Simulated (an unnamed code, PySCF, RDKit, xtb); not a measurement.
# Solving [Si4H7]+, step by step, part 2 of 3

Given the formula [Si4H7]+ (charge +1) and nothing else, which arrangement of the atoms is the most stable in the gas at 298.15 K, and what are its properties?

xtb, the unnamed code and PySCF; isolated molecules.

## 10. c048a at MP2/def2-TZVPP

Contents of input.yaml:

```yaml
crystal:
  periodic: [false, false, false]
  atoms:
    - {symbol: Si, position_ang: [-1.162077, 0.999843, -1.146401]}
    - {symbol: Si, position_ang: [0.325733, 2.384450, -2.231767]}
    - {symbol: Si, position_ang: [1.140400, 1.927362, 0.025136]}
    - {symbol: Si, position_ang: [0.036159, -0.218762, 0.399051]}
    - {symbol: H, position_ang: [-2.095866, 1.884343, -0.374085]}
    - {symbol: H, position_ang: [1.251874, 1.756602, -3.200004]}
    - {symbol: H, position_ang: [-0.208245, 3.726760, -2.550886]}
    - {symbol: H, position_ang: [2.515858, 1.459749, -0.286751]}
    - {symbol: H, position_ang: [0.932707, 2.978905, 1.042628]}
    - {symbol: H, position_ang: [-0.673698, -0.455285, 1.675340]}
    - {symbol: H, position_ang: [0.912337, -1.292995, -0.118388]}
basis:
  gaussian: {orbitals: def2-TZVPP}
total_charge: 1
magnetization: {spin_polarized: false, initial_magnetization: 0}
correlation: {method: mp2, frozen_orbitals: {H: 0, Si: 5}}
```

On the command line:

```console
$ dft run input.yaml --threads 2 --pin off --max-ram 4350MiB --events-out events.jsonl --progress --plain --runs-dir runs
```

Log, shortened:

```text
Warning: RAYON_NUM_THREADS=2 ignored (pool sized by the plan → 2); use --threads N
Functional definition: HF
  name "HF"
[...]
1506 factors; integrals over basis functions are off by at most 1.1e-3 eV
[...]
mean field -31552.77609766 eV, -1159.5431343492 hartree, gradient 2.6e-6 eV, S^2 0.000000; 0 other end points of the search recorded, 0 dependent functions left out
20 core orbitals not correlated: weight in the atoms' cores, before any rotation towards them, 1.000 or more for the frozen orbitals, at most 0.000 for the correlated occupied ones
reference -31552.77609766 eV, -1159.5431343492 hartree; 11, 11 occupied and 235, 235 virtual orbitals, 1506 factors
second order -12.74890472 eV of doubles, -0.00000000 eV of singles
Total energy: -31565.52500238 eV, -1160.0116479563 hartree
```

It took 8.4 s on 2 threads of Intel Xeon Platinum 8375C at 2.90GHz (Ice Lake), shared host; peak memory 0.68 GiB.

## 11. c160a at CCSD(T)/def2-SVP

Contents of input.yaml:

```yaml
crystal:
  periodic: [false, false, false]
  atoms:
    - {symbol: Si, position_ang: [-1.757540, 2.487654, -0.218599]}
    - {symbol: Si, position_ang: [0.283772, 1.346758, -0.553437]}
    - {symbol: Si, position_ang: [2.346194, 2.141411, -0.604030]}
    - {symbol: Si, position_ang: [0.651378, -0.773446, -1.061306]}
    - {symbol: H, position_ang: [-2.740084, 1.800829, -1.092738]}
    - {symbol: H, position_ang: [-2.080017, 2.359124, 1.223779]}
    - {symbol: H, position_ang: [-1.490162, 3.888497, -0.627821]}
    - {symbol: H, position_ang: [3.477192, 1.218142, -0.858820]}
    - {symbol: H, position_ang: [2.716364, 3.561342, -0.399422]}
    - {symbol: H, position_ang: [-0.400780, -1.800904, -1.240705]}
    - {symbol: H, position_ang: [2.043318, -1.247841, -1.245389]}
basis:
  gaussian:
    orbitals: def2-SVP
total_charge: 1
correlation:
  method: ccsd_t
  frozen_orbitals: {H: 0, Si: 5}
```

On the command line:

```console
$ dft run input.yaml --threads 2 --pin off --max-ram 4350MiB --events-out events.jsonl --progress --plain --runs-dir runs
```

Log, shortened:

```text
Warning: RAYON_NUM_THREADS=2 ignored (pool sized by the plan → 2); use --threads N
[... 2 set-up lines as earlier in the session ...]
[...]
1027 factors; integrals over basis functions are off by at most 1.2e-3 eV
[...]
mean field -31541.19384971 eV, -1159.1174945877 hartree, gradient 1.8e-6 eV, S^2 0.000000; 0 other end points of the search recorded, 0 dependent functions left out; unrestricted orbitals would lower it
20 core orbitals not correlated: weight in the atoms' cores, before any rotation towards them, 1.000 or more for the frozen orbitals, at most 0.000 for the correlated occupied ones
reference -31541.19384971 eV, -1159.1174945877 hartree; 11, 11 occupied and 76, 76 virtual orbitals, 1027 factors
second order -10.12438458 eV of doubles, -0.00000000 eV of singles
cycle   1  -11.43892980 eV  change    -1.3e0 eV  update   1.1e-1
[...]
cycle  10  -12.03120298 eV  change    9.5e-6 eV  update   9.1e-6
perturbative correction -0.49002136 eV, -0.0180079530 hartree
Total energy: -31553.71507405 eV, -1159.5776410951 hartree
```

It took 4.2 s on 2 threads of Intel Xeon Platinum 8375C at 2.90GHz (Ice Lake), shared host; peak memory 0.39 GiB.

For c160a, c913a the log finds that unrestricted Hartree-Fock orbitals lie lower, a sign to watch the closed-shell reference there.

## 12. Free energies and the winner

Energies in kcal/mol from c048a; G adds the thermal terms to the CCSD(T)/def2-SVP + MP2/def2-TZVPP - MP2/def2-SVP energy.

```csv
label,SMILES,spin,B3LYP-D3(BJ)/def2-SVP,HF/def2-SVP,MP2/def2-SVP,CCSD(T)/def2-SVP + MP2/def2-TZVPP - MP2/def2-SVP,G,share at equilibrium,T1
c048a,[SiH+]1[SiH2][SiH2][SiH2]1,singlet,0.0,0.0,0.0,0.0,0.0,100.0 %,0.018
c160a,[SiH2]=[Si]([SiH2+])[SiH3],singlet,13.5,8.7,13.3,16.3,14.4,< 0.1 %,0.018
c913a,[SiH3][Si]1([SiH3])[H][Si]1 ‡,singlet,21.2,14.2,23.4,22.4,18.8,< 0.1 %,0.018
```

‡ marks the bonded skeleton alone, with all bonds drawn single: no Lewis structure was assigned that passes a check against the bond lengths.

Lowest found: c048a, `[SiH+]1[SiH2][SiH2][SiH2]1`, a singlet of point group Cs. Bond lengths: Si1–Si2 2.304 Å, Si2–Si3 2.443 Å, Si1–Si4 2.304 Å, Si3–Si4 2.442 Å, Si1–H5 1.500 Å, Si2–H6 1.480 Å, Si2–H7 1.479 Å, Si3–H8 1.486 Å, Si3–H9 1.478 Å, Si4–H10 1.479 Å, Si4–H11 1.480 Å. Some angles: Si1–Si2–Si3 70.6°, Si2–Si1–Si4 107.3°, Si2–Si3–Si4 98.9°, Si1–Si4–Si3 70.6°, Si1–Si2–H6 117.2°, Si1–Si2–H7 114.4°, Si3–Si2–H6 108.4°, Si3–Si2–H7 119.3°, Si2–Si1–H5 106.9°, Si4–Si1–H5 106.9°.

```xyz
11

Si   -1.1621    0.9998   -1.1464
Si    0.3257    2.3845   -2.2318
Si    1.1404    1.9274    0.0251
Si    0.0362   -0.2188    0.3991
H    -2.0959    1.8843   -0.3741
H     1.2519    1.7566   -3.2000
H    -0.2082    3.7268   -2.5509
H     2.5159    1.4597   -0.2868
H     0.9327    2.9789    1.0426
H    -0.6737   -0.4553    1.6753
H     0.9123   -1.2930   -0.1184
```

## 13. Density, orbitals and dipole (PBE0/def2-TZVPD)

Contents of input.yaml:

```yaml
crystal:
  periodic: [false, false, false]
  atoms:
    - {symbol: Si, position_ang: [-1.162077, 0.999843, -1.146401]}
    - {symbol: Si, position_ang: [0.325733, 2.384450, -2.231767]}
    - {symbol: Si, position_ang: [1.140400, 1.927362, 0.025136]}
    - {symbol: Si, position_ang: [0.036159, -0.218762, 0.399051]}
    - {symbol: H, position_ang: [-2.095866, 1.884343, -0.374085]}
    - {symbol: H, position_ang: [1.251874, 1.756602, -3.200004]}
    - {symbol: H, position_ang: [-0.208245, 3.726760, -2.550886]}
    - {symbol: H, position_ang: [2.515858, 1.459749, -0.286751]}
    - {symbol: H, position_ang: [0.932707, 2.978905, 1.042628]}
    - {symbol: H, position_ang: [-0.673698, -0.455285, 1.675340]}
    - {symbol: H, position_ang: [0.912337, -1.292995, -0.118388]}
basis:
  gaussian:
    orbitals: def2-TZVPD
total_charge: 1
hamiltonian:
  xc: pbe0
output: {forces: true, orbitals: {seedname: orbitals}}
```

On the command line:

```console
$ dft run input.yaml --threads 2 --pin off --max-ram 4350MiB --events-out events.jsonl --progress --plain --runs-dir runs
```

Log, shortened:

```text
Warning: RAYON_NUM_THREADS=2 ignored (pool sized by the plan → 2); use --threads N
Functional definition: PBE0
  name "PBE0"
[...]
1541 factors; their error is unknown
[...]
mean field -31603.79609022 eV, -1161.4180844933 hartree, gradient 5.3e-5 eV, S^2 0.000000; 0 other end points of the search recorded, 0 dependent functions left out
[...]
reference -31603.79613125 eV, -1161.4180860010 hartree; 31, 31 occupied and 204, 204 virtual orbitals, 1541 factors
[...]
Atom 6 at    -0.208245     3.726760    -2.550886 Å, force     0.030545    -0.060079     0.001841 eV/Å
Atom 7 at     2.515858     1.459749    -0.286751 Å, force    -0.048916     0.023039     0.017494 eV/Å
Atom 8 at     0.932707     2.978905     1.042628 Å, force     0.037640    -0.041110    -0.036485 eV/Å
Atom 9 at    -0.673698    -0.455285     1.675340 Å, force     0.036952    -0.002449    -0.056246 eV/Å
Atom 10 at     0.912337    -1.292995    -0.118388 Å, force    -0.035196     0.050634     0.037073 eV/Å
Dipole moment:    -0.105556    -0.046263    -0.057485 e Å
```

Run time: 8.4 s. Hardware: 2 threads of Intel Xeon Platinum 8375C at 2.90GHz (Ice Lake), shared host; peak memory 0.79 GiB.

## 14. Frequencies after a tight-binding relaxation (GFN2-xTB)

Contents of start.xyz:

```xyz
11
c048a
Si    -1.162077     0.999843    -1.146401
Si     0.325733     2.384450    -2.231767
Si     1.140400     1.927362     0.025136
Si     0.036159    -0.218762     0.399051
H     -2.095866     1.884343    -0.374085
H      1.251874     1.756602    -3.200004
H     -0.208245     3.726760    -2.550886
H      2.515858     1.459749    -0.286751
H      0.932707     2.978905     1.042628
H     -0.673698    -0.455285     1.675340
H      0.912337    -1.292995    -0.118388
```

On the command line:

```console
$ xtb start.xyz --gfn 2 --ohess tight --chrg 1
```

Log:

```text
* xtb version 6.7.1
   ID    Z sym.   atoms
    1   14 Si     1-4
    2    1 H      5-11

           -------------------------------------------------
          |                Calculation Setup                |
           -------------------------------------------------

          program call               : xtb start.xyz --gfn 2 --ohess tight --chrg 1
          coordinate file            : start.xyz
          omp threads                :                     2

molecular fragmentation (1/2 indicates fragments):
11112111211
# atoms in fragment 1/2:     9     2
 fragment masses (1/2) :      117.38        2.02
CMA distance (Bohr)    :   3.281
constraining FC (au)   :  0.0500

           -------------------------------------------------
          |                 G F N 2 - x T B                 |
           -------------------------------------------------

      * Hamiltonian:
        H0-scaling (s, p, d)           1.850000    2.230000    2.230000
        zeta-weighting                 0.500000
      * Dispersion:
        s8                             2.700000
        a1                             0.520000
        a2                             5.000000
        s9                             5.000000
      * Repulsion:
        kExp                           1.500000    1.000000
        rExp                           1.000000
      * Coulomb:
        alpha                          2.000000
        third order                    shell-resolved
        anisotropic                    true
        a3                             3.000000
        a5                             4.000000
        cn-shift                       1.200000
        cn-exp                         4.000000
        max-rad                        5.000000

[... 16 lines left out ...]
          :  -> SCF convergence          0.1000000E-05 Eh   :
[... 42 lines left out ...]
         :: total energy              -9.974895391618 Eh    ::
[... 67 lines left out ...]
 * total energy  :    -9.9748954 Eh     change       -0.3455867E-09 Eh
[... 50 lines left out ...]
 * total energy  :    -9.9921881 Eh     change       -0.3119650E-02 Eh
[... 50 lines left out ...]
 * total energy  :    -9.9985530 Eh     change       -0.1703827E-02 Eh
[... 50 lines left out ...]
 * total energy  :   -10.0022063 Eh     change       -0.9024328E-03 Eh
[... 50 lines left out ...]
 * total energy  :   -10.0039075 Eh     change       -0.1772628E-04 Eh
[... 50 lines left out ...]
 * total energy  :   -10.0054031 Eh     change       -0.7152308E-03 Eh
[... 50 lines left out ...]
 * total energy  :   -10.0061780 Eh     change       -0.1746515E-03 Eh
[... 61 lines left out ...]
 * total energy  :   -10.0064927 Eh     change       -0.8794003E-04 Eh
[... 50 lines left out ...]
 * total energy  :   -10.0065440 Eh     change       -0.4960580E-05 Eh
[... 52 lines left out ...]
 * total energy  :   -10.0065667 Eh     change       -0.1130391E-04 Eh
[... 54 lines left out ...]
 * total energy  :   -10.0065829 Eh     change       -0.5784226E-05 Eh
[... 55 lines left out ...]
 * total energy  :   -10.0065936 Eh     change       -0.2455499E-05 Eh
[... 53 lines left out ...]
 * total energy  :   -10.0065977 Eh     change       -0.1154152E-05 Eh
[... 25 lines left out ...]
 total energy gain   :        -0.0317033 Eh      -19.8941 kcal/mol
[... 74 lines left out ...]
          :  -> SCF convergence          0.1000000E-05 Eh   :
[... 40 lines left out ...]
         :: total energy             -10.006598684861 Eh    ::
[... 7 lines left out ...]
         :: -> dispersion             -0.008266675114 Eh    ::
         :: repulsion energy           0.077651307004 Eh    ::
         :: add. restraining           0.000000000000 Eh    ::
         :: total charge               1.000000000000 e     ::
         :::::::::::::::::::::::::::::::::::::::::::::::::::::

           -------------------------------------------------
          |                Numerical Hessian                |
           -------------------------------------------------
step length          :   0.00500
SCC accuracy         :   0.30000
Hessian scale factor :   1.00000
frozen atoms in %    :   0.00000    0
RMS gradient         :   0.00010

writing file <hessian>.

 projected vibrational frequencies (cm⁻¹)
eigval :       -0.00    -0.00    -0.00     0.00     0.00     0.00
eigval :       66.90   220.33   251.82   259.27   283.53   309.50
eigval :      313.98   336.37   370.80   375.15   381.45   410.22
eigval :      444.22   469.28   515.32   584.12   595.23   760.56
eigval :      765.10   801.91  2158.10  2232.98  2234.50  2239.99
eigval :     2243.06  2261.97  2264.10
           -------------------------------------------------
          |                Property Printout                |
           -------------------------------------------------

    * Orbital Energies and Occupations

         #    Occupation            Energy/Eh            Energy/eV
      -------------------------------------------------------------
         1        2.0000           -0.9658387             -26.2818
         2        2.0000           -0.8504281             -23.1413
         3        2.0000           -0.8386026             -22.8195
[... 18 lines of this table left out ...]
        22                         -0.2906803              -7.9098
       ...                                ...                  ...
        43                          0.8756942              23.8289
      -------------------------------------------------------------
                  HL-Gap            0.0480750 Eh            1.3082 eV
             Fermi-level           -0.4726365 Eh          -12.8611 eV

     #   Z          covCN         q      C6AA      α(0)
     1  14 Si       2.741     0.361   180.969    29.543
     2  14 Si       3.644     0.332   101.827    19.350
     3  14 Si       3.656     0.334   101.676    19.330
[... 7 lines of this table left out ...]
    11   1 H        0.918    -0.062     4.408     3.284

 Mol. C6AA /au·bohr⁶  :       3326.981235
 Mol. C8AA /au·bohr⁸  :     174623.144199
 Mol. α(0) /au        :        109.924692

Wiberg/Mayer (AO) data.
largest (>0.10) Wiberg bond orders for each atom

 ---------------------------------------------------------------------------
     #   Z sym  total        # sym  WBO       # sym  WBO       # sym  WBO
 ---------------------------------------------------------------------------
     1  14 Si   3.034 --     5 H    0.901     2 Si   0.898     4 Si   0.897
                             3 Si   0.173
     2  14 Si   3.648 --     1 Si   0.898     6 H    0.884     7 H    0.884
                             3 Si   0.770
     3  14 Si   3.646 --     8 H    0.885     9 H    0.885     4 Si   0.770
                             2 Si   0.770     1 Si   0.173
     4  14 Si   3.648 --     1 Si   0.897    11 H    0.884    10 H    0.884
                             3 Si   0.770
     5   1 H    0.996 --     1 Si   0.901
     6   1 H    0.996 --     2 Si   0.884
     7   1 H    0.996 --     2 Si   0.884
     8   1 H    0.994 --     3 Si   0.885
     9   1 H    0.994 --     3 Si   0.885
    10   1 H    0.996 --     4 Si   0.884
    11   1 H    0.996 --     4 Si   0.884
 ---------------------------------------------------------------------------
Molecule has the following symmetry elements: (C2) (sigma)
WARNING: These symmetry elements match no point group I know of. Sorry.
Trying fallback mode to highest recognized Axis...
```

The program stopped with an error.

## 15. Electronic excitations (TD-PBE0/def2-SVPD)

An in-house driver calls PySCF's response routines at TD-PBE0/def2-SVPD; it has no typed input.

Log:

```text
coarse grid: 10840 points
cycle   1  E = -1160.8608759186  dE =  2.455e-01  |g| = 2.183e-01  |ddm| = 3.685e+00
cycle   2  E = -1160.8660498744  dE = -5.174e-03  |g| = 1.880e-01  |ddm| = 8.992e-01
cycle   3  E = -1160.8806939600  dE = -1.464e-02  |g| = 3.940e-02  |ddm| = 6.168e-01
cycle   4  E = -1160.8813230263  dE = -6.291e-04  |g| = 1.342e-02  |ddm| = 1.396e-01
cycle   5  E = -1160.8813961807  dE = -7.315e-05  |g| = 4.699e-03  |ddm| = 3.884e-02
cycle   6  E = -1160.8814066476  dE = -1.047e-05  |g| = 2.791e-04  |ddm| = 1.514e-02
cycle   7  E = -1160.8814066854  dE = -3.783e-08  |g| = 4.679e-05  |ddm| = 1.001e-03
final grid: 85312 points
cycle   8  E = -1161.0234882638  dE = -6.256e-06  |g| = 7.916e-04  |ddm| = 3.593e-02
cycle   9  E = -1161.0234882181  dE =  4.578e-08  |g| = 8.420e-04  |ddm| = 4.381e-03
cycle  10  E = -1161.0234885176  dE = -2.995e-07  |g| = 1.085e-04  |ddm| = 2.197e-03
cycle  11  E = -1161.0234885218  dE = -4.161e-09  |g| = 6.432e-05  |ddm| = 4.062e-04
cycle  12  E = -1161.0234885238  dE = -2.040e-09  |g| = 6.421e-06  |ddm| = 1.915e-04
cycle  13  E = -1161.0234885238  dE = -2.206e-11  |g| = 1.050e-06  |ddm| = 2.550e-05
converged SCF energy = -1161.0234885238

Static polarisability (au): isotropic 111.797, principal 88.078 113.822 133.491

Singlet excitations
state   eV       nm        f      main configurations
  1   3.4423    360.2   0.04279   H->L 0.95
  2   4.2057    294.8   0.05902   H-1->L 0.92
  3   4.4657    277.6   0.00130   H-2->L 0.98
  4   5.3072    233.6   0.00000   H->L+1 0.95
  5   5.4677    226.8   0.00777   H-3->L 0.93
  6   5.8660    211.4   0.00019   H-5->L 0.95
  7   5.8956    210.3   0.02092   H-4->L 0.83
  8   6.0106    206.3   0.10714   H->L+2 0.77, H->L+3 0.12

Triplet excitations (Tamm-Dancoff, eV): 2.4562 2.9797 4.0109
```

The roots found:

```csv
excited state,energy (eV),strength
1,3.442,0.0428
2,4.206,0.0590
3,4.466,0.0013
4,5.307,0.0000
5,5.468,0.0078
6,5.866,0.0002
7,5.896,0.0209
8,6.011,0.1071
```

(Part 2 of 3 ends here.)
